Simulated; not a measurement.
**CdAg2: properties of a relaxed candidate**

Aim: for this structure of CdAg2, compute bands, density of states and charges, tighten the relaxation, compute its phonons and repeat the electronic structure at other levels of theory.

Method: DFT PBE, scalar-relativistic, plane waves, PAW, unless a step names another level.

3 further runs of the same task are left out: 1 that didn't finish, 2 set aside as unsound or not needed.

### 1 The system as given

It takes space group Fd-3m (No. 227, cubic). Conventional cell: a = 7.861 Å, b = 7.861 Å, c = 7.861 Å, α = 90.00°, β = 90.00°, γ = 90.00°. Cd (site symmetry -43m) is surrounded by 12 Ag at 3.26 Å and 4 Cd at 3.40 Å. Ag (site symmetry -3m) is surrounded by 6 Ag at 2.78 Å.

As a file:

```xyz
6
Lattice="0.0000 3.9307 3.9307 3.9307 0.0000 3.9307 3.9307 3.9307 0.0000" Properties=species:S:1:pos:R:3 pbc="T T T"
Cd    0.0000    0.0000    0.0000
Cd    1.9654    1.9654    1.9654
Ag    4.9134    4.9134    4.9134
Ag    4.9134    2.9480    2.9480
Ag    2.9480    2.9480    4.9134
Ag    2.9480    4.9134    2.9480
```

It is the end of an earlier relaxation with the same method, from a database cell with other species swapped in; it needn't be the stable form of this composition. At a tolerance of 0.05 Å it has space group Fd-3m (No. 227); it has 20.24 Å³/atom, an uncorrected energy of +0.03 eV/atom over the elements.

### 2 Static run: bands, density of states and charges

input.yaml reads:

```yaml
crystal:
  lattice:
    - [0.0, 3.9307167436, 3.9307167436]
    - [3.9307167436, 0.0, 3.9307167436]
    - [3.9307167436, 3.9307167436, 0.0]
  atoms:
    - { symbol: Cd, position: [0.0, 0.0, 0.0] }
    - { symbol: Cd, position: [0.25, 0.25, 0.25] }
    - { symbol: Ag, position: [0.625, 0.625, 0.625] }
    - { symbol: Ag, position: [0.125, 0.625, 0.625] }
    - { symbol: Ag, position: [0.625, 0.625, 0.125] }
    - { symbol: Ag, position: [0.625, 0.125, 0.625] }
basis:
  ecutwfc: 420
kpoints:
  mp_grid: { grid: [8, 8, 8] }
  band_path:
    path:
      - [[0.0, 0.0, 0.0], [0.5, 0.0, 0.5], [0.625, 0.25, 0.625]]
      - [[0.375, 0.375, 0.75], [0.0, 0.0, 0.0], [0.5, 0.5, 0.5], [0.5, 0.25, 0.75], [0.5, 0.0, 0.5]]
    npoints: 14
hamiltonian:
  xc: pbe
scf:
  occupations: { method: gaussian, width: 0.1 }
  n_extra_bands: 15
output:
  forces: true
  stress: true
  eigenvalues: true
  populations: true
  dos: { projected: true, de: 0.02, nscf_kmesh: { grid: [10, 10, 10] } }
  bader: true
  write_density: true
  write_potential: true
  elf: true
  volumetric_format: npy
```

The run is started by

```console
$ dft run input.yaml --threads 1 --pin off --max-ram 2048MiB --backend cpu --events-out ev --progress --plain --runs-dir out
```

The program printed:

```text
Warning: RAYON_NUM_THREADS=1 ignored (pool sized by the plan → 1); use --threads N
scf.n_extra_bands = 15 over 58 filled bands (N_el = 116.0): the run solves 73 bands
Engine: dft, aarch64-unknown-linux-gnu
Pseudopotentials: kind: paw
Pseudopotential: Cd, paw, valence charge 20, recommended cutoff 420 eV (normal), Cd.paw
Pseudopotential: Ag, paw, valence charge 19, recommended cutoff 420 eV (normal), Ag.paw
Functional definition: PBE
  parameter kappa = 0.804
  parameter beta = 0.06672455060314922
  exchange = pbe_x(kappa = kappa, mu = beta*pi^2/3)
  correlation = pbe_c(beta = beta)
Crystal: 6 atoms, lattice volume = 121.463 Å³
Basis set: ecut = 420 eV, 2421 PW (Γ), exchange–correlation on 80×80×80 points (8 copies of the dense FFT grid, shifted against one another)
Bands: 73, of which v1, the nominal top of the filled ones, is band 58 counted from 1 (57 counted from 0)
Symmetry: 48 space group operations
Space group: Fd-3m (ITA 227), of the structure as read, at distance tolerance 5.0e-5 Å
k-points: 29 of 512
Non-local potential: Cd, projectors of the file, l = 0: 3, l = 1: 2, l = 2: 2, l = 3: 1
Non-local potential: Ag, projectors of the file, l = 0: 3, l = 1: 2, l = 2: 2, l = 3: 1
PAW form: soft (Blöchl's): semilocal exchange-correlation on the pseudo side does not see the compensation charge
PAW one-centre angular grid: Cd, 590 points (default); XC on 64 Gauss nodes
PAW one-centre angular grid: Ag, 590 points (default); XC on 64 Gauss nodes
Initial density: superposition of atomic densities (neutral atoms: chi_scale 0, normalization atom), corrected by the library's trained network
Initial wavefunctions: pseudopotential atomic-orbital guess
Functional: x = pbe(κ = 0.804, μ = 0.2195149727645171), c = pbe(β = 0.06672455060314922)
SCF iter   1: F=—  HF=-46870.953504 eV  |F-HF|=—  |Δ(HF+E_count)|=         —  Δρ=1.57e-3  dr2=6.43e-3  ethr=1.77e-3  ⟨swp⟩=5.2  Hψ=6768  notcnv=0  defer=88
preconditioner: auto → Kerker (q_TF=auto, 2.707 Å⁻¹)  [metal: Δε(μ)=0.009 eV  Ē_g=12.034 eV  σ=0.100 eV  W_gap=0.05  n_scr=50 (ndim 8)  ℏωp=27.8 eV  f_vac=0.000  D(μ)=2.40/eV (n_scr^D=14)]
SCF iter   2: F=—  HF=-46870.955027 eV  |F-HF|=—  |Δ(HF+E_count)|=   1.52e-3  Δρ=9.50e-4  dr2=2.77e-3  ethr=5.54e-6  ⟨swp⟩=2.0  Hψ=3062  notcnv=0  defer=113
SCF iter   3: F=—  HF=-46870.954454 eV  |F-HF|=—  |Δ(HF+E_count)|=   5.73e-4  Δρ=3.59e-4  dr2=4.82e-4  ethr=2.39e-6  ⟨swp⟩=2.0  Hψ=2203  notcnv=0  defer=113
SCF iter   4: F=—  HF=-46870.954324 eV  |F-HF|=—  |Δ(HF+E_count)|=   1.30e-4  Δρ=1.24e-4  dr2=1.67e-5  ethr=4.16e-7  ⟨swp⟩=2.0  Hψ=2547  notcnv=0  defer=113
SCF iter   5: F=—  HF=-46870.954334 eV  |F-HF|=—  |Δ(HF+E_count)|=   9.89e-6  Δρ=2.59e-5  dr2=1.75e-6  ethr=1.44e-8  ⟨swp⟩=2.0  Hψ=2581  notcnv=0  defer=113
SCF iter   6: F=-46870.954334 eV  HF=-46870.954334 eV  |F-HF|=1.49e-8  |Δ(HF+E_count)|=   3.06e-7  Δρ=9.76e-6  dr2=9.42e-8  ethr=8.62e-11  ⟨swp⟩=11.9  Hψ=15740  notcnv=0
SCF 1 converged in 6 iterations: F = -46870.954334 eV  dr2 = 9.42e-8
NSCF: frozen V_eff on 86 k-points
NSCF: frozen V_eff on 47 k-points
SCF converged after 6 iterations
Free energy (F): -46870.954334 eV
Harris-Foulkes:  -46870.954334 eV  (|F-HF|=1.49e-8)
Internal energy: -46870.942152 eV  (E = F + TS)
E sigma→0 (E₀):  -46870.948243 eV
Entropy (-TS):   -0.012181 eV (-2.030 meV/atom)
Fermi energy:    14.588313 eV
--- Per-component energies (eV) ---
  E_band       = -1919.751896
  E_kinetic    = 3117.432960
  E_local      = -15770.588513  (includes V_loc(G=0)·N_el)
  E_nonlocal   = 384.416035
  E_hartree    = 7228.045223
  E_xc         = -1092.331056
  E_vxc        = -1381.943306  (∫ρ·V_xc dr)
  E_paw        = -23773.418317  (= ΣΔE_a)
  E_vpaw       = -2725.141927  (= ΣTr[D̂ρ^β])
  E_aug_tail   = 0.001254  (compensation charges beyond the density's cutoff)
  E_ewald      = -16964.499739
  E_smearing   = -0.012181  (= −TS)
  E_closure    = 0.000000  (closes the sum)
  Σ components = -46870.954334   (vs F -46870.954334, Δ=0.00e0)
--- Forces (eV/Å), atoms counted from 1 ---
  atom   1  Cd    -0.00000000     0.00000000    -0.00000000
  atom   2  Cd    -0.00000000     0.00000000     0.00000000
  atom   3  Ag     0.00000000    -0.00000000    -0.00000000
  atom   4  Ag     0.00000000    -0.00000000     0.00000000
  atom   5  Ag     0.00000000    -0.00000000     0.00000000
  atom   6  Ag     0.00000000    -0.00000000     0.00000000
  max |Σ_I F_I| component: 5.78e-18 eV/Å
--- Stress (GPa, compression-positive) ---
       -0.000546       0.000000      -0.000000
        0.000000      -0.000546      -0.000000
        0.000000      -0.000000      -0.000546
  P = ⅓ Tr σ = -0.0005 GPa (-0.005 kbar)
--- Band table (eV; the first three rows and the last of 29) ---
  k-point 0: bands = ["-88.0341", "-88.0337", "-77.3790", "-77.3589", "-77.3589", "-77.3589", "-49.0904", "-49.0904", "-49.0904", "-49.0872", "-49.0872", "-49.0872", "-40.9999", "-40.8951", "-40.8951", "-40.8951", "-40.8634", "-40.8634", "-40.7914", "-40.7914", "-40.7914", "-40.7734", "-40.7734", "-40.7734", "5.9119", "5.9119", "5.9119", "5.9278", "5.9278", "6.1827", "6.1827", "6.1827", "6.2110", "6.2110", "6.9153", "7.9001", "8.7914", "8.7914", "8.7914", "9.2214", "9.2214", "9.3996", "9.3996", "9.3996", "10.8492", "10.8492", "10.8492", "11.0039", "11.0039", "11.0678", "11.0678", "11.0678", "11.9946", "11.9946", "11.9946", "14.3135", "15.3248", "15.3248", "15.3248", "16.5208", "16.9170", "17.5995", "17.5995", "17.5995", "18.6964", "18.6964", "20.1234", "20.1234", "20.1234", "26.3877", "26.3877", "26.3877", "26.9936"]
  k-point 1: bands = ["-88.0341", "-88.0337", "-77.3785", "-77.3595", "-77.3589", "-77.3589", "-49.0904", "-49.0904", "-49.0903", "-49.0872", "-49.0871", "-49.0871", "-40.9947", "-40.8937", "-40.8928", "-40.8928", "-40.8621", "-40.8621", "-40.7939", "-40.7939", "-40.7914", "-40.7801", "-40.7744", "-40.7744", "5.8872", "5.8872", "5.9220", "5.9562", "5.9562", "6.1628", "6.1675", "6.1675", "6.2210", "6.2210", "7.0416", "7.9703", "8.8069", "8.8485", "8.8485", "9.2493", "9.2493", "9.3848", "9.4553", "9.4553", "10.8137", "10.8137", "10.8458", "10.9397", "10.9613", "10.9613", "11.0631", "11.0631", "11.8357", "11.8357", "11.9946", "13.8526", "14.6487", "15.3408", "15.3408", "16.5782", "17.0060", "17.4968", "17.4968", "18.5281", "18.5281", "18.6711", "20.7682", "20.8894", "20.8894", "25.5855", "25.9405", "25.9405", "26.8869"]
  k-point 2: bands = ["-88.0341", "-88.0337", "-77.3769", "-77.3610", "-77.3589", "-77.3589", "-49.0905", "-49.0905", "-49.0902", "-49.0873", "-49.0871", "-49.0871", "-40.9815", "-40.8886", "-40.8876", "-40.8876", "-40.8575", "-40.8575", "-40.8022", "-40.8022", "-40.7988", "-40.7913", "-40.7761", "-40.7761", "5.8749", "5.8749", "5.9285", "5.9738", "5.9738", "6.1331", "6.1521", "6.1521", "6.2269", "6.2269", "7.4038", "8.1674", "8.8589", "8.9820", "8.9820", "9.3425", "9.3425", "9.3465", "9.6331", "9.6331", "10.6027", "10.6520", "10.6520", "10.8376", "10.8902", "10.8902", "11.0530", "11.0530", "11.4611", "11.4611", "11.9946", "12.3955", "14.5869", "15.2921", "15.2921", "16.0286", "17.1234", "17.1234", "17.7443", "18.9755", "18.9755", "20.5998", "22.2619", "22.2988", "22.2988", "23.9505", "24.4814", "24.4814", "27.4274"]
  k-point 28: bands = ["-88.0339", "-88.0339", "-77.3690", "-77.3690", "-77.3589", "-77.3589", "-49.0907", "-49.0907", "-49.0888", "-49.0888", "-49.0868", "-49.0868", "-40.9169", "-40.9169", "-40.8649", "-40.8649", "-40.8393", "-40.8393", "-40.8354", "-40.8354", "-40.8055", "-40.8055", "-40.7920", "-40.7920", "5.8419", "5.8419", "5.9858", "5.9858", "6.0327", "6.0327", "6.0874", "6.0874", "6.2827", "6.2827", "8.9624", "8.9624", "9.1552", "9.1552", "9.3754", "9.3754", "9.7410", "9.7410", "9.9321", "9.9321", "10.0920", "10.0920", "10.4243", "10.4243", "10.4835", "10.4835", "10.6918", "10.6918", "11.0485", "11.0485", "11.6894", "11.6894", "11.9702", "11.9702", "16.7328", "16.7328", "17.3256", "17.3256", "21.8343", "21.8343", "22.1288", "22.1288", "22.2120", "22.2120", "22.7550", "22.7550", "25.6142", "25.6142", "26.5974"]
--- Löwdin populations: 6 sites ---
  site symbol       q [e]
     0     Cd     19.3829
     1     Cd     19.3829
     2     Ag     19.0291
     3     Ag     19.0291
     4     Ag     19.0291
     5     Ag     19.0291
  spilling = 0.009636 (of n_electrons = 116.000000)
--- Bader charges: 6 sites ---
  site symbol  charge [e]  shift [e]
     0     Cd      0.2924     0.0000
     1     Cd      0.2924     0.0000
     2     Ag     -0.1462     0.0000
     3     Ag     -0.1462     0.0000
     4     Ag     -0.1462     0.0000
     5     Ag     -0.1462     0.0000
  estimated error of the sums over rays = 5.5e-4 e
```

It took 66 s on 1 thread of Arm Neoverse V1, shared host; peak memory 0.66 GiB.

By site:

| atom | Löwdin electrons | Bader charge (e) | Bader volume (Å³) |
| --- | --- | --- | --- |
| Cd1 | 19.38 | +0.29 | 21.9 |
| Cd2 | 19.38 | +0.29 | 21.9 |
| Ag3 | 19.03 | -0.15 | 19.4 |
| Ag4 | 19.03 | -0.15 | 19.4 |
| Ag5 | 19.03 | -0.15 | 19.4 |
| Ag6 | 19.03 | -0.15 | 19.4 |

The Löwdin counts miss 1.12 of the 116 electrons, which the atomic orbitals do not span, so they are no charges.

bands.tsv at the labelled points (eV, zero at the Fermi level; the bands nearest the Fermi level):

| point | band 55 | band 56 | band 57 | band 58 | band 59 | band 60 | band 61 | band 62 |
| --- | --- | --- | --- | --- | --- | --- | --- | --- |
| Γ | -2.59 | -0.28 | 0.74 | 0.74 | 0.74 | 1.93 | 2.33 | 3.01 |
| X | -3.60 | -3.60 | -1.03 | -1.03 | -0.63 | -0.63 | 6.10 | 6.10 |
| U | -3.32 | -3.25 | -2.77 | -0.79 | -0.38 | 2.13 | 4.26 | 4.46 |
| K | -3.32 | -3.25 | -2.77 | -0.79 | -0.38 | 2.13 | 4.26 | 4.46 |
| Γ | -2.59 | -0.28 | 0.74 | 0.74 | 0.74 | 1.93 | 2.33 | 3.01 |
| L | -3.53 | -2.59 | 0.02 | 0.48 | 0.48 | 0.93 | 2.22 | 2.22 |
| W | -2.90 | -2.90 | -2.62 | -2.62 | 2.14 | 2.14 | 2.74 | 2.74 |
| X | -3.60 | -3.60 | -1.03 | -1.03 | -0.63 | -0.63 | 6.10 | 6.10 |

States per cell in windows of 1 eV, from dos.tsv and pdos.tsv (zero at the Fermi level):

```
from  to  total  Cd 5s  Ag 5s  Ag 4d
  -8  -7   0.29   0.07   0.19   0.03
  -7  -6   2.20   0.27   0.65   1.25
  -6  -5  12.25   0.85   0.62  10.58
  -5  -4  12.73   0.09   0.53  11.85
  -4  -3  14.18   0.13   0.69  13.19
  -3  -2   2.73   0.31   0.53   1.79
  -2  -1   1.83   0.56   0.64   0.38
  -1   0   1.74   0.48   0.56   0.19
   0   1   2.18   0.20   0.48   0.15
   1   2   1.35   0.32   0.27   0.06
   2   3   1.94   0.26   0.44   0.07
   3   4   2.04   0.19   0.50   0.05
   4   5   2.54   0.12   0.57   0.05
   5   6   2.61   0.05   0.34   0.03
```

A further 68 or so states lie below the table's range.

The maps below are laid out on this run's own conventional cell (a, b, c = 7.861, 7.861, 7.861 Å).

Density in a lattice plane of the grid's cell (edges 7.86 and 7.86 Å, at 0.125 of the third edge), which holds Ag.

Ten even steps from '0' (0.08 e/Å³) to '9' (18.38 e/Å³):
```
000000002320000000000000
000000026962000000000000
000000026962000000000000
000000002320000000000000
000000000000000000000000
002320000000000000000000
026962000000000000000000
026962000000000000000000
002320000000000000000000
000000000000000000000000
000000000000000000002320
000000000000000000026962
000000000000000000026962
000000000000000000002320
000000000000000000000000
000000000000002320000000
000000000000026962000000
000000000000026962000000
000000000000002320000000
000000000000000000000000
```
Columns run along the first of these edges and rows up along the second, over one cell in 24 and 20 even steps from the bottom left corner. Atoms in the plane (fractional): Ag at (0.12, 0.62), Ag at (0.62, 0.12), Ag at (0.38, 0.87), Ag at (0.87, 0.38).

ELF in the same plane.

Ten even steps from ' ' (0.16) to '@' (0.81):
```
              --++**++::                        
            ..++%%@@%%++..                      
            ..++%%@@%%++..                      
              ::++**++--                        
    ......      ......              ..          
  --++**++::                                    
..++%%@@%%++..                                  
..++%%@@%%++..                                  
  ::++**++--                                    
    ......              ..              ......  
                                      --++**++::
..                                  ..++%%@@%%++
..                                  ..++%%@@%%++
                                      ::++**++--
            ..              ......      ......  
                          --++**++::            
                        ..++%%@@%%++..          
                        ..++%%@@%%++..          
                          ::++**++--            
..              ......      ......              
```
Columns run along the first of these edges and rows up along the second, over one cell in 24 and 20 even steps from the bottom left corner. Atoms in the plane (fractional): Ag at (0.12, 0.62), Ag at (0.62, 0.12), Ag at (0.38, 0.87), Ag at (0.87, 0.38).

Both are smooth fields of the valence electrons: close to the nuclei they are not physical.

(Part 1 of 4 ends here.)
